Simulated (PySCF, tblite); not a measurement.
# C₄H₁₀BLiS, a cluster of ions: infrared bands, NMR shifts, interaction energy and electronic excitations, part 3 of 4

tblite 0.8.0 and PySCF 2.14.0. Atoms count from 0, parts from 1. Earlier steps stand in the parts before.

## Step 8: Shielding tensors: BHandHLYP/pcSseg-1 in water

The job: settings as JSON, then the geometry in Å.

```
{"job": {"kind": "nmr", "xc": "BHandHLYP", "basis": "pcSseg-1", "pop": false, "solvent": "water"}, "charge": 0, "multiplicity": 1, "parts": [{"atoms": "0-15", "charge": -1, "multiplicity": 1}, {"atoms": "16-16", "charge": 1, "multiplicity": 1}]}
B     -2.402489     0.305749    -0.074616
C     -0.911188    -0.280612    -0.379045
C      0.029462    -0.356549     0.812047
C      1.445810    -0.519881     0.271710
C      1.633664     0.594379    -0.745444
S      0.013199     0.755128    -1.596959
H     -2.990995    -0.357151     0.704661
H     -3.013875     0.460419    -1.117720
H     -2.219813     1.521902     0.464656
H     -0.970545    -1.267323    -0.850398
H     -0.253793    -1.184861     1.461645
H     -0.037407     0.573634     1.388992
H      2.199838    -0.457056     1.058249
H      1.540008    -1.489321    -0.223909
H      1.870012     1.545348    -0.266309
H      2.387409     0.369971    -1.498828
Li    -1.730099     2.296867    -0.790619
```

With the program's defaults for keys left out, this is: GIAO BHandHLYP/pcSseg-1 NMR shielding, non-relativistic, IEF-PCM water.

Log:

```text
coarse grid: 14328 points
cycle   1  E = -588.8030621653  dE =  8.381e-01  |g| = 3.383e-01  |ddm| = 3.498e+00
cycle   2  E = -588.8326040862  dE = -2.954e-02  |g| = 2.041e-01  |ddm| = 6.869e-01
cycle   3  E = -588.8450782891  dE = -1.247e-02  |g| = 5.149e-02  |ddm| = 2.558e-01
cycle   4  E = -588.8457250259  dE = -6.467e-04  |g| = 2.263e-02  |ddm| = 6.889e-02
cycle   5  E = -588.8458598474  dE = -1.348e-04  |g| = 2.121e-03  |ddm| = 2.073e-02
cycle   6  E = -588.8458612598  dE = -1.412e-06  |g| = 6.506e-04  |ddm| = 3.494e-03
final grid: 132360 points
cycle   7  E = -588.8783210248  dE = -3.437e-05  |g| = 2.832e-03  |ddm| = 2.333e-02
cycle   8  E = -588.8783217936  dE = -7.688e-07  |g| = 2.470e-03  |ddm| = 5.289e-03
cycle   9  E = -588.8783233439  dE = -1.550e-06  |g| = 2.628e-04  |ddm| = 2.238e-03
cycle  10  E = -588.8783233667  dE = -2.273e-08  |g| = 1.002e-04  |ddm| = 5.136e-04
cycle  11  E = -588.8783233695  dE = -2.834e-09  |g| = 2.951e-05  |ddm| = 1.337e-04
cycle  12  E = -588.8783233698  dE = -2.908e-10  |g| = 8.233e-06  |ddm| = 4.387e-05
converged SCF energy = -588.8783233698

GIAO shielding tensors (ppm)
atom      isotropic    diamagn.    paramagn.     s11        s22        s33       span
  0 B      128.748     183.362     -54.613    113.395    131.992    140.859     27.464
  1 C      141.535     249.303    -107.768    100.267    159.381    164.958     64.691
  2 C      141.623     246.655    -105.032    116.014    147.327    161.527     45.512
  3 C      150.598     246.934     -96.336    123.488    157.136    171.170     47.681
  4 C      148.484     249.420    -100.935    107.372    166.366    171.714     64.342
  5 S      537.461    1057.460    -519.999    298.931    525.411    788.040    489.109
  6 H       30.714      29.453       1.261     27.938     28.687     35.518      7.581
  7 H       30.525      29.510       1.015     27.466     28.593     35.515      8.048
  8 H       31.863      29.875       1.988     29.366     30.269     35.954      6.587
  9 H       29.191      31.923      -2.732     24.526     27.264     35.782     11.255
 10 H       29.649      30.875      -1.226     24.622     27.684     36.641     12.019
 11 H       30.646      31.533      -0.886     26.064     29.725     36.149     10.085
 12 H       29.658      29.368       0.290     24.482     26.758     37.735     13.253
 13 H       30.195      30.596      -0.401     25.638     27.509     37.438     11.800
 14 H       28.889      29.962      -1.073     23.063     26.737     36.868     13.805
 15 H       28.893      29.201      -0.308     23.090     26.512     37.075     13.985
 16 Li      90.850     100.178      -9.327     83.975     92.844     95.732     11.757

== part 1 alone, relaxed ==
coarse grid: 13256 points
cycle   1  E = -581.3370068071  dE =  5.533e-01  |g| = 4.005e-01  |ddm| = 3.437e+00
cycle   2  E = -581.3759527051  dE = -3.895e-02  |g| = 2.665e-01  |ddm| = 9.352e-01
cycle   3  E = -581.3979742101  dE = -2.202e-02  |g| = 5.208e-02  |ddm| = 3.484e-01
cycle   4  E = -581.3985638627  dE = -5.897e-04  |g| = 2.626e-02  |ddm| = 7.387e-02
cycle   5  E = -581.3987455833  dE = -1.817e-04  |g| = 2.347e-03  |ddm| = 2.533e-02
cycle   6  E = -581.3987471919  dE = -1.609e-06  |g| = 5.282e-04  |ddm| = 3.891e-03
final grid: 121512 points
cycle   7  E = -581.4307249568  dE = -1.828e-05  |g| = 2.652e-03  |ddm| = 1.362e-02
cycle   8  E = -581.4307252991  dE = -3.424e-07  |g| = 2.455e-03  |ddm| = 4.954e-03
cycle   9  E = -581.4307268282  dE = -1.529e-06  |g| = 1.919e-04  |ddm| = 2.223e-03
cycle  10  E = -581.4307268386  dE = -1.038e-08  |g| = 8.457e-05  |ddm| = 3.594e-04
cycle  11  E = -581.4307268403  dE = -1.718e-09  |g| = 2.308e-05  |ddm| = 1.226e-04
cycle  12  E = -581.4307268405  dE = -1.696e-10  |g| = 5.525e-06  |ddm| = 3.579e-05
converged SCF energy = -581.4307268405

GIAO shielding tensors (ppm)
atom      isotropic    diamagn.    paramagn.     s11        s22        s33       span
  0 B      136.672     180.931     -44.259    122.304    132.675    155.037     32.733
  1 C      139.219     245.985    -106.766    101.645    154.672    161.339     59.694
  2 C      140.134     246.050    -105.916    111.373    147.069    161.959     50.585
  3 C      151.494     246.460     -94.966    127.992    155.545    170.946     42.954
  4 C      149.883     248.974     -99.091    111.090    167.509    171.049     59.959
  5 S      522.137    1056.646    -534.508    297.432    480.429    788.551    491.119
  6 H       31.361      29.999       1.362     28.374     29.383     36.327      7.953
  7 H       31.532      30.374       1.158     28.442     29.646     36.507      8.065
  8 H       31.975      29.966       2.010     29.584     30.325     36.017      6.432
  9 H       29.519      31.742      -2.223     24.703     28.124     35.730     11.027
 10 H       29.935      30.912      -0.977     24.853     28.411     36.542     11.689
 11 H       30.857      31.417      -0.560     26.128     30.192     36.250     10.122
 12 H       29.787      29.274       0.513     24.824     26.975     37.563     12.739
 13 H       30.413      30.516      -0.103     25.840     27.766     37.634     11.795
 14 H       29.130      30.206      -1.076     23.159     27.063     37.168     14.009
 15 H       29.072      29.385      -0.313     23.383     26.677     37.155     13.772

== part 2 alone, relaxed ==
coarse grid: 1080 points
cycle   1  E = -7.3992781162  dE =  5.425e-02  |g| = 6.955e-03  |ddm| = 6.090e-01
cycle   2  E = -7.3992889934  dE = -1.088e-05  |g| = 3.448e-04  |ddm| = 7.289e-03
cycle   3  E = -7.3992890203  dE = -2.697e-08  |g| = 1.187e-06  |ddm| = 3.483e-04
final grid: 10848 points
cycle   4  E = -7.3971605543  dE = -2.197e-09  |g| = 4.773e-06  |ddm| = 4.864e-05
cycle   5  E = -7.3971605543  dE = -5.241e-12  |g| = 2.399e-07  |ddm| = 2.645e-06
converged SCF energy = -7.3971605543

GIAO shielding tensors (ppm)
atom      isotropic    diamagn.    paramagn.     s11        s22        s33       span
  0 Li      95.195      95.195      -0.000     95.195     95.195     95.195      0.000
```

Wall time 1.8 min (1 thread of Intel Xeon at 2.50GHz, shared host); peak memory 0.88 GiB.

In short: δ C1 46.0, C2 45.9, C4 39.0, C3 36.9, H14 2.99, H15 2.98 ppm.

## Step 9: Interaction energy: minimum 2 of the search, PBE0-D3(BJ)/def2-SVPD

The job: settings as JSON, then the geometry in Å.

```
{"job": {"kind": "inter", "xc": "PBE0", "basis": "def2-SVPD", "disp": "d3bj"}, "charge": 0, "multiplicity": 1, "parts": [{"atoms": "0-15", "charge": -1, "multiplicity": 1}, {"atoms": "16-16", "charge": 1, "multiplicity": 1}]}
B     -2.228516     0.374347    -0.109449
C     -0.740723    -0.224952    -0.389496
C      0.155007    -0.359175     0.831205
C      1.571315    -0.598786     0.320800
C      1.838316     0.509120    -0.685288
S      0.244220     0.812796    -1.545794
H     -2.923799    -0.593528     0.399018
H     -2.775672     0.599481    -1.251977
H     -2.265525     1.329977     0.573705
H     -0.800382    -1.215429    -0.890967
H     -0.193637    -1.169455     1.474160
H      0.123434     0.574043     1.398105
H      2.308570    -0.579132     1.124905
H      1.623453    -1.573015    -0.173217
H      2.125265     1.436676    -0.188961
H      2.591385     0.249987    -1.427234
Li    -3.246253    -0.998577    -1.227943
```

With the program's defaults for keys left out, this is: PBE0-D3(BJ)/def2-SVPD interaction energy, counterpoise and uncorrected, gas phase.

Log:

```text
part 1, own basis, geometry of the cluster
coarse grid: 13256 points
cycle   1  E = -580.7361907009  dE =  4.305e-01  |g| = 5.016e-01  |ddm| = 5.404e+00
cycle   2  E = -580.6984315294  dE =  3.776e-02  |g| = 6.398e-01  |ddm| = 3.312e+00
cycle   3  E = -580.8330258820  dE = -1.346e-01  |g| = 1.063e-01  |ddm| = 2.267e+00
cycle   4  E = -580.8358586551  dE = -2.833e-03  |g| = 2.812e-02  |ddm| = 2.583e-01
cycle   5  E = -580.8360671131  dE = -2.085e-04  |g| = 6.139e-03  |ddm| = 6.871e-02
cycle   6  E = -580.8360771062  dE = -9.993e-06  |g| = 1.798e-03  |ddm| = 2.388e-02
final grid: 121512 points
cycle   7  E = -580.9013046646  dE = -3.549e-05  |g| = 1.018e-02  |ddm| = 1.677e-01
cycle   8  E = -580.9012753313  dE =  2.933e-05  |g| = 1.453e-02  |ddm| = 4.245e-02
cycle   9  E = -580.9013322131  dE = -5.688e-05  |g| = 7.199e-04  |ddm| = 2.740e-02
cycle  10  E = -580.9013323586  dE = -1.455e-07  |g| = 1.745e-04  |ddm| = 2.634e-03
cycle  11  E = -580.9013323653  dE = -6.757e-09  |g| = 7.922e-05  |ddm| = 5.201e-04
cycle  12  E = -580.9013323670  dE = -1.679e-09  |g| = 2.218e-05  |ddm| = 2.350e-04
cycle  13  E = -580.9013323672  dE = -1.526e-10  |g| = 3.853e-06  |ddm| = 6.200e-05
converged SCF energy = -580.9013323672

part 2, own basis, geometry of the cluster: E = -7.2582414373 (as before)

part 1, own basis, relaxed alone: E = -580.9049579242 (as before)

part 2, own basis, relaxed alone: E = -7.2582414373 (as before)

cluster
final grid: 132360 points
cycle   1  E = -588.3777938286  dE = -4.341e-02  |g| = 1.957e-01  |ddm| = 2.090e+00
cycle   2  E = -588.3770638997  dE =  7.299e-04  |g| = 2.152e-01  |ddm| = 1.314e+00
cycle   3  E = -588.3911988700  dE = -1.413e-02  |g| = 4.474e-02  |ddm| = 5.946e-01
cycle   4  E = -588.3917338449  dE = -5.350e-04  |g| = 7.489e-03  |ddm| = 9.151e-02
cycle   5  E = -588.3917481013  dE = -1.426e-05  |g| = 2.218e-03  |ddm| = 2.305e-02
cycle   6  E = -588.3917493332  dE = -1.232e-06  |g| = 7.036e-04  |ddm| = 6.529e-03
cycle   7  E = -588.3917494667  dE = -1.335e-07  |g| = 1.694e-04  |ddm| = 1.987e-03
cycle   8  E = -588.3917494745  dE = -7.729e-09  |g| = 4.402e-05  |ddm| = 4.742e-04
cycle   9  E = -588.3917494750  dE = -5.696e-10  |g| = 8.390e-06  |ddm| = 1.297e-04
converged SCF energy = -588.3917494750

part 1 in the basis of the cluster
final grid: 132360 points
cycle   1  E = -580.9018457483  dE = -5.234e-04  |g| = 2.071e-03  |ddm| = 1.415e+00
cycle   2  E = -580.9018504854  dE = -4.737e-06  |g| = 8.531e-04  |ddm| = 1.119e-01
cycle   3  E = -580.9018506348  dE = -1.493e-07  |g| = 7.688e-04  |ddm| = 8.538e-03
cycle   4  E = -580.9018508208  dE = -1.861e-07  |g| = 1.663e-04  |ddm| = 3.553e-03
cycle   5  E = -580.9018508286  dE = -7.781e-09  |g| = 1.841e-05  |ddm| = 3.935e-04
cycle   6  E = -580.9018508287  dE = -1.157e-10  |g| = 9.453e-06  |ddm| = 1.126e-04
converged SCF energy = -580.9018508287

part 2 in the basis of the cluster
final grid: 132360 points
cycle   1  E = -7.2586740355  dE = -4.326e-04  |g| = 1.710e-03  |ddm| = 5.151e-01
cycle   2  E = -7.2586745177  dE = -4.822e-07  |g| = 7.616e-05  |ddm| = 3.713e-02
cycle   3  E = -7.2586745187  dE = -1.042e-09  |g| = 2.238e-06  |ddm| = 1.652e-03
cycle   4  E = -7.2586745187  dE = -9.051e-13  |g| = 2.538e-08  |ddm| = 3.626e-05
converged SCF energy = -7.2586745187

Interaction energy (kcal/mol)
  counterpoise     -146.444
  uncorrected      -147.048
  dispersion part    -1.349
  deformation         2.245
  binding          -144.200

Decomposition of the uncorrected value (kcal/mol)
  electrostatic    -137.167
  Pauli              27.464
  orbital           -35.996
  dispersion         -1.349

Charge of each part in the cluster: -0.970 0.970
```

It took 2.5 min on 1 thread of Intel Xeon at 2.50GHz, shared host; peak memory 0.66 GiB.

In short: -146.4 kcal/mol with counterpoise, basis-set superposition error 0.60.

## Step 10: Nuclear shieldings: minimum 2 of the search, PBE0/pcSseg-1

Same as in step 9 but for these lines:

```diff
@@ -1,2 +1,2 @@
-{"job": {"kind": "inter", "xc": "PBE0", "basis": "def2-SVPD", "disp": "d3bj"}, "charge": 0, "multiplicity": 1, "parts": [{"atoms": "0-15", "charge": -1, "multiplicity": 1}, {"atoms": "16-16", "charge": 1, "multiplicity": 1}]}
+{"job": {"kind": "nmr", "xc": "PBE0", "basis": "pcSseg-1", "pop": false}, "charge": 0, "multiplicity": 1, "parts": [{"atoms": "0-15", "charge": -1, "multiplicity": 1}, {"atoms": "16-16", "charge": 1, "multiplicity": 1}]}
 B     -2.228516     0.374347    -0.109449
```

Level: GIAO PBE0/pcSseg-1 NMR shielding, non-relativistic, gas phase.

Log:

```text
coarse grid: 14328 points
cycle   1  E = -588.4825541914  dE =  5.993e-01  |g| = 4.301e-01  |ddm| = 3.590e+00
cycle   2  E = -588.4779270004  dE =  4.627e-03  |g| = 4.708e-01  |ddm| = 1.149e+00
cycle   3  E = -588.5461260263  dE = -6.820e-02  |g| = 8.504e-02  |ddm| = 6.082e-01
cycle   4  E = -588.5478291922  dE = -1.703e-03  |g| = 2.681e-02  |ddm| = 1.237e-01
cycle   5  E = -588.5480060289  dE = -1.768e-04  |g| = 4.976e-03  |ddm| = 2.826e-02
cycle   6  E = -588.5480116234  dE = -5.594e-06  |g| = 1.609e-03  |ddm| = 8.842e-03
final grid: 132360 points
cycle   7  E = -588.5868850414  dE = -6.021e-05  |g| = 1.061e-02  |ddm| = 4.685e-02
cycle   8  E = -588.5868581507  dE =  2.689e-05  |g| = 1.475e-02  |ddm| = 2.593e-02
cycle   9  E = -588.5869149182  dE = -5.677e-05  |g| = 8.568e-04  |ddm| = 1.607e-02
cycle  10  E = -588.5869151064  dE = -1.883e-07  |g| = 2.523e-04  |ddm| = 1.294e-03
cycle  11  E = -588.5869151210  dE = -1.456e-08  |g| = 8.196e-05  |ddm| = 2.958e-04
cycle  12  E = -588.5869151226  dE = -1.633e-09  |g| = 2.859e-05  |ddm| = 1.184e-04
cycle  13  E = -588.5869151229  dE = -2.321e-10  |g| = 3.973e-06  |ddm| = 4.002e-05
converged SCF energy = -588.5869151229

GIAO shielding tensors (ppm)
atom      isotropic    diamagn.    paramagn.     s11        s22        s33       span
  0 B      125.610     182.170     -56.560    122.188    126.862    127.781      5.593
  1 C      141.268     250.102    -108.835    109.470    147.763    166.571     57.101
  2 C      141.827     245.810    -103.983    115.476    149.165    160.840     45.364
  3 C      149.868     247.528     -97.660    124.742    154.978    169.884     45.141
  4 C      148.495     250.286    -101.791    111.551    164.418    169.516     57.965
  5 S      466.683    1056.342    -589.659    245.566    414.255    740.229    494.664
  6 H       30.639      28.958       1.682     27.483     29.356     35.079      7.595
  7 H       30.776      28.941       1.835     26.849     30.155     35.324      8.475
  8 H       29.917      27.463       2.455     27.457     28.660     33.636      6.179
  9 H       29.130      33.157      -4.026     24.239     27.554     35.598     11.359
 10 H       29.675      30.688      -1.013     24.616     27.999     36.411     11.794
 11 H       30.216      30.987      -0.771     25.436     29.051     36.159     10.723
 12 H       29.555      29.433       0.122     24.607     26.836     37.223     12.616
 13 H       30.148      30.594      -0.447     25.686     27.638     37.119     11.432
 14 H       28.748      30.235      -1.488     22.846     26.659     36.738     13.892
 15 H       28.878      29.510      -0.632     23.435     26.484     36.716     13.281
 16 Li      89.593     100.266     -10.673     81.134     88.478     99.166     18.032

== part 1 alone, relaxed ==
coarse grid: 13256 points
cycle   1  E = -580.9584335482  dE =  4.818e-01  |g| = 5.202e-01  |ddm| = 3.494e+00
cycle   2  E = -580.9436856322  dE =  1.475e-02  |g| = 6.008e-01  |ddm| = 1.778e+00
cycle   3  E = -581.0572711081  dE = -1.136e-01  |g| = 1.060e-01  |ddm| = 9.558e-01
cycle   4  E = -581.0600186296  dE = -2.748e-03  |g| = 2.697e-02  |ddm| = 1.364e-01
cycle   5  E = -581.0601978406  dE = -1.792e-04  |g| = 4.659e-03  |ddm| = 3.012e-02
cycle   6  E = -581.0602024192  dE = -4.579e-06  |g| = 2.090e-03  |ddm| = 9.480e-03
final grid: 121512 points
cycle   7  E = -581.0998252836  dE = -3.180e-05  |g| = 1.099e-02  |ddm| = 3.279e-02
cycle   8  E = -581.0997952851  dE =  3.000e-05  |g| = 1.538e-02  |ddm| = 2.683e-02
cycle   9  E = -581.0998565861  dE = -6.130e-05  |g| = 7.697e-04  |ddm| = 1.672e-02
cycle  10  E = -581.0998567445  dE = -1.584e-07  |g| = 1.618e-04  |ddm| = 1.128e-03
cycle  11  E = -581.0998567507  dE = -6.146e-09  |g| = 5.992e-05  |ddm| = 2.139e-04
cycle  12  E = -581.0998567515  dE = -8.488e-10  |g| = 2.198e-05  |ddm| = 9.972e-05
converged SCF energy = -581.0998567515

GIAO shielding tensors (ppm)
atom      isotropic    diamagn.    paramagn.     s11        s22        s33       span
  0 B      137.108     182.020     -44.911    121.546    134.547    155.232     33.686
  1 C      133.124     245.152    -112.028     95.206    149.375    154.789     59.583
  2 C      137.591     246.357    -108.767    106.760    143.863    162.149     55.389
  3 C      150.405     247.599     -97.194    127.594    153.397    170.225     42.630
  4 C      148.689     249.710    -101.022    113.820    163.558    168.688     54.868
  5 S      486.550    1055.897    -569.347    271.995    446.362    741.294    469.300
  6 H       30.806      29.152       1.654     27.752     28.856     35.810      8.059
  7 H       30.808      29.311       1.497     27.657     28.962     35.805      8.148
  8 H       31.263      28.903       2.360     28.700     29.613     35.477      6.778
  9 H       28.913      31.434      -2.520     24.311     27.658     34.770     10.458
 10 H       29.763      31.156      -1.393     24.924     28.454     35.913     10.989
 11 H       30.417      31.188      -0.771     25.823     29.820     35.608      9.785
 12 H       30.039      30.197      -0.158     25.385     27.472     37.259     11.874
 13 H       30.521      31.014      -0.493     26.121     27.994     37.450     11.330
 14 H       29.169      30.790      -1.621     23.221     27.248     37.039     13.818
 15 H       29.238      30.206      -0.968     23.720     27.123     36.871     13.152

== part 2 alone, relaxed ==
coarse grid: 1080 points
cycle   1  E = -7.2615756402  dE =  1.811e-01  |g| = 1.526e-02  |ddm| = 6.120e-01
cycle   2  E = -7.2616296107  dE = -5.397e-05  |g| = 2.496e-04  |ddm| = 1.639e-02
cycle   3  E = -7.2616296253  dE = -1.457e-08  |g| = 5.202e-07  |ddm| = 2.470e-04
final grid: 10848 points
cycle   4  E = -7.2588580702  dE = -9.277e-08  |g| = 1.105e-05  |ddm| = 5.274e-04
cycle   5  E = -7.2588580702  dE = -2.894e-11  |g| = 1.990e-07  |ddm| = 8.075e-06
converged SCF energy = -7.2588580702

GIAO shielding tensors (ppm)
atom      isotropic    diamagn.    paramagn.     s11        s22        s33       span
  0 Li      95.155      95.155      -0.000     95.155     95.155     95.155      0.000
```

Wall time 1.7 min (1 thread of Intel Xeon at 2.50GHz, shared host); peak memory 0.8 GiB.

In short: δ C1 45.7, C2 45.1, C4 38.4, C3 37.1, H14 2.97, H15 2.84 ppm.

[end of part 3 of 4]
